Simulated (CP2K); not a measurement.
# PM6 run of CH4OSe (SMILES OC[SeH])

What is the vertical ionisation energy of CH4OSe at PM6? 

The results are computed with CP2K 2026.2.

1 further run of the same task is left out (set aside as unsound or not needed).

### Step 1. Starting point

The species is CH4OSe (7 atoms), meant as a singlet with charge 0. SMILES: `OC[SeH]`. Geometry: relaxed at PBE0-D4/def2-TZVP. This is one conformer, not always the lowest.

Bond lengths: O1–C2 1.389 Å, C2–Se3 1.972 Å, O1–H4 0.961 Å, C2–H5 1.093 Å, C2–H6 1.089 Å, Se3–H7 1.469 Å. Angles: O1–C2–Se3 115.1°, O1–C2–H5 113.4°, O1–C2–H6 107.2°, Se3–C2–H5 106.5°, Se3–C2–H6 105.2°, C2–O1–H4 109.0°, C2–Se3–H7 94.9°, H5–C2–H6 109.1°.

### Step 2. Energy and gradient at PM6

Contents of job.inp:

```
&FORCE_EVAL
  METHOD Quickstep
  &DFT
    &QS
      METHOD PM6
      EPS_DEFAULT 1.0E-10
      &SE
        &COULOMB
          CUTOFF [angstrom] 50
          RC_RANGE [angstrom] 0
        &END
        &EXCHANGE
          CUTOFF [angstrom] 50
          RC_RANGE [angstrom] 0
        &END
      &END
    &END
    &POISSON
      PERIODIC NONE
      POISSON_SOLVER ANALYTIC
    &END
    &SCF
      SCF_GUESS ATOMIC
      EPS_SCF 1.0E-06
      MAX_SCF 150
      ADDED_MOS 8
      &DIAGONALIZATION
        ALGORITHM STANDARD
      &END
      &MIXING
        METHOD DIRECT_P_MIXING
        ALPHA 0.4
      &END
    &END
    &PRINT
      &MOMENTS
        PERIODIC F
        REFERENCE COM
        MAX_MOMENT 1
      &END
      &MO ON
        ENERGIES T
        OCCUPATION_NUMBERS T
        NDIGITS 6
        &EACH
          QS_SCF 0
        &END
        ADD_LAST NUMERIC
      &END
      &HIRSHFELD OFF
      &END
    &END
  &END
  &SUBSYS
    &CELL
      ABC 12.9 13.1 11.9
      PERIODIC NONE
    &END
    &COORD
      O     -1.222600     0.229600    -0.674700
      C     -0.123100     0.502100     0.129000
      Se     1.561800    -0.345200    -0.446000
      H     -1.354000    -0.721900    -0.711900
      H     -0.269800     0.220900     1.174900
      H      0.060900     1.573500     0.070800
      H      1.408200    -1.527100     0.412400
    &END
    &TOPOLOGY
      &CENTER_COORDINATES
      &END
    &END
  &END
  &PRINT
    &FORCES ON
    &END
  &END
&END

&GLOBAL
  PROJECT job
  RUN_TYPE ENERGY_FORCE
  PRINT_LEVEL MEDIUM
&END
```

Command:

```
$ OMP_NUM_THREADS=1 cp2k.psmp job.inp > job.out
```

What it wrote, cut to the lines that bear on the results:

```text
CP2K| version string:                                       CP2K version 2026.2
[...]
 GLOBAL| Method name                                                        CP2K
[...]
 GLOBAL| Run type                                                   ENERGY_FORCE
[...]
 *** WARNING in qs_environment.F:2210 :: More added MOs requested than     ***
 *** available. The full set of unoccupied MOs will be used. Use           ***
 *** 'ADDED_MOS -1' to always use all available MOs and to get rid of this ***
[...]
                             - Atoms:                                          7
[...]
                             - Spherical basis functions:                     16
[...]
 Number of electrons:                                                         20
[...]
     1 P_Mix/Diag. 0.40E+00    0.0     0.79198312       -18.2309791325 -1.82E+01
[...]
    16 DIIS/Diag.  0.23E-06    0.0     0.00000041       -22.4048477798 -3.69E-12
  *** SCF run converged in    16 steps ***
  Core-core repulsion energy [eV]:                            929.61622542893690
  Core Hamiltonian energy [eV]:                              -977.08642384845427
  Two-electron integral energy [eV]:                        -1124.39342952764810
  Electronic energy [eV]:                                   -1539.28313861227844
  Total energy [eV]:                                         -609.66691318334142
  Atomic reference energy [eV]:                               607.97630636003259
  Heat of formation [kcal/mol]:                               -38.98632260272723
[...]
 SE_DIPOLE| Moment [Debye]         -0.15032520       1.41070699      -1.82125727
 SE_DIPOLE| Derivative [a.u.]       0.00000000       0.00000000       0.00000000
 ENERGY| Total FORCE_EVAL ( QS ) energy [hartree]            -22.404847779781601
 FORCES| Atomic forces [hartree/bohr]
 FORCES|   Atom     x               y               z               |f|
 FORCES|      1 -6.70881522E-03  4.82452142E-03 -4.66008383E-03   9.48686406E-03
 FORCES|      2  2.44799706E-02 -2.68923027E-03  1.16973909E-02   2.72640766E-02
 FORCES|      3  7.83151216E-03 -4.27288314E-03 -5.99693566E-03   1.07495744E-02
 FORCES|      4 -9.66615192E-03 -1.12627234E-02 -4.50893651E-03   1.55117355E-02
 FORCES|      5 -9.83882387E-03  3.44920072E-04  6.12351213E-03   1.15939133E-02
 FORCES|      6 -5.57962770E-03  1.21996289E-02 -2.44855109E-03   1.36366635E-02
 FORCES|      7 -5.18064008E-04  8.55766453E-04 -2.06395950E-04   1.02143322E-03
 FORCES| Sum    -4.85722573E-17 -2.77555756E-17 -7.63278329E-16
 FORCES| Total atomic force                                       7.65325711E-16
[...]
```

Run time: 0.22 s. Hardware: 1 thread of Arm Neoverse V2, shared host.

### Step 3. The doublet cation, same level

Contents of qs.inp:

```
&FORCE_EVAL
   METHOD QS
   &DFT
      CHARGE 1
      MULTIPLICITY 2
      UKS T
      &QS
         METHOD PM6
         EPS_DEFAULT 1.0E-10
         &SE
            &COULOMB
               CUTOFF [angstrom] 50
               RC_RANGE [angstrom] 0
            &END COULOMB
            &EXCHANGE
               CUTOFF [angstrom] 50
               RC_RANGE [angstrom] 0
            &END EXCHANGE
         &END SE
      &END QS
      &POISSON
         PERIODIC NONE
         POISSON_SOLVER ANALYTIC
      &END POISSON
      &SCF
         SCF_GUESS ATOMIC
         EPS_SCF 1.0E-06
         MAX_SCF 30
         &OT
            MINIMIZER DIIS
            PRECONDITIONER FULL_ALL
         &END OT
         &OUTER_SCF
            EPS_SCF 1.0E-06
            MAX_SCF 10
         &END OUTER_SCF
      &END SCF
      &PRINT
         &MOMENTS
            PERIODIC F
            REFERENCE COM
            MAX_MOMENT 1
         &END MOMENTS
         &MO_CUBES
            NLUMO 5
            NHOMO -1
            WRITE_CUBE F
         &END MO_CUBES
         &HIRSHFELD OFF
         &END HIRSHFELD
      &END PRINT
   &END DFT
   &SUBSYS
      &CELL
         ABC 12.9 13.1 11.9
         PERIODIC NONE
      &END CELL
      &COORD
         O     -1.222600     0.229600    -0.674700
         C     -0.123100     0.502100     0.129000
         Se     1.561800    -0.345200    -0.446000
         H     -1.354000    -0.721900    -0.711900
         H     -0.269800     0.220900     1.174900
         H      0.060900     1.573500     0.070800
         H      1.408200    -1.527100     0.412400
      &END COORD
      &TOPOLOGY
         &CENTER_COORDINATES
         &END CENTER_COORDINATES
      &END TOPOLOGY
   &END SUBSYS
   &PRINT
      &FORCES ON
      &END FORCES
   &END PRINT
&END FORCE_EVAL

&GLOBAL
   PROJECT qs
   RUN_TYPE ENERGY_FORCE
   PRINT_LEVEL MEDIUM
&END GLOBAL
```

Command:

```
$ OMP_NUM_THREADS=1 cp2k.psmp -i qs.inp -o qs.out
```

What it wrote, cut to the lines that bear on the results:

```text
CP2K| version string:                                       CP2K version 2026.2
[...]
 GLOBAL| Method name                                                        CP2K
[...]
 GLOBAL| Run type                                                   ENERGY_FORCE
[...]
                             - Atoms:                                          7
[...]
                             - Spherical basis functions:                     16
[...]
 Number of electrons:                                                         10
[...]
     1 OT DIIS     0.15E+00    0.0     0.25073041       -18.6048118290 -1.86E+01
[...]
     8 OT DIIS     0.15E+00    0.0     0.00000091       -22.0831240850 -1.30E-09
  *** SCF run converged in     8 steps ***
  Core-core repulsion energy [eV]:                            929.61622542893690
  Core Hamiltonian energy [eV]:                              -943.36640092052164
  Two-electron integral energy [eV]:                        -1174.32438147369294
  Electronic energy [eV]:                                   -1530.52859165736822
  Total energy [eV]:                                         -600.91236622843121
  Atomic reference energy [eV]:                               607.97630636003259
  Heat of formation [kcal/mol]:                               162.89834219286945
[...]
 SE_DIPOLE| Moment [Debye]         -1.35878024       1.98247852      -1.95199924
 SE_DIPOLE| Derivative [a.u.]       0.00000000       0.00000000       0.00000000
[...]
 ENERGY| Total FORCE_EVAL ( QS ) energy [hartree]            -22.083124085135420
 FORCES| Atomic forces [hartree/bohr]
 FORCES|   Atom     x               y               z               |f|
 FORCES|      1  1.07673132E-02  1.15040896E-02 -2.83622752E-03   1.60100999E-02
 FORCES|      2  1.25197675E-03 -4.58566980E-03  6.14725262E-03   7.77074823E-03
 FORCES|      3  1.74836422E-02 -3.92835667E-03 -1.12168735E-02   2.11406712E-02
 FORCES|      4 -1.61171412E-02 -1.65016686E-02 -1.54243371E-03   2.31180970E-02
 FORCES|      5 -8.39291936E-03 -5.98219317E-04  1.01693373E-02   1.31990296E-02
 FORCES|      6 -4.98761331E-03  1.76147933E-02 -2.10384210E-03   1.84277883E-02
 FORCES|      7 -5.25830653E-06 -3.50496855E-03  1.38278684E-03   3.76788158E-03
 FORCES| Sum    -3.90312782E-16 -2.49800181E-16 -3.60822483E-16
 FORCES| Total atomic force                                       5.87313428E-16
[...]
```

Wall time 0.62 s (1 thread of Arm Neoverse V2, shared host).

### Step 4. Results

Level: PM6.

| quantity | value |
| --- | --- |
| singlet CH4OSe: total energy | -22.40485 Eh |
| singlet CH4OSe: dipole moment | 2.31 D |
| singlet CH4OSe: HOMO energy | -8.94 eV |
| singlet CH4OSe: LUMO energy | -0.07 eV |
| singlet CH4OSe: HOMO–LUMO gap | 8.87 eV |
| singlet CH4OSe: heat of formation at this unrelaxed shape | -39.0 kcal/mol |
| singlet CH4OSe: largest force on an atom | 1.402 eV/Å |
| doublet cation: total energy | -22.08312 Eh |
| doublet cation: heat of formation at this unrelaxed shape | 162.9 kcal/mol |
| doublet cation: largest force on an atom | 1.189 eV/Å |
| vertical ionisation energy (to the doublet cation) | 8.755 eV |

In words: The vertical ionisation energy comes to 8.75 eV (202 kcal/mol). The largest force (singlet CH4OSe) is 1.40 eV/Å: the shape isn't a stationary point for this species at this level.
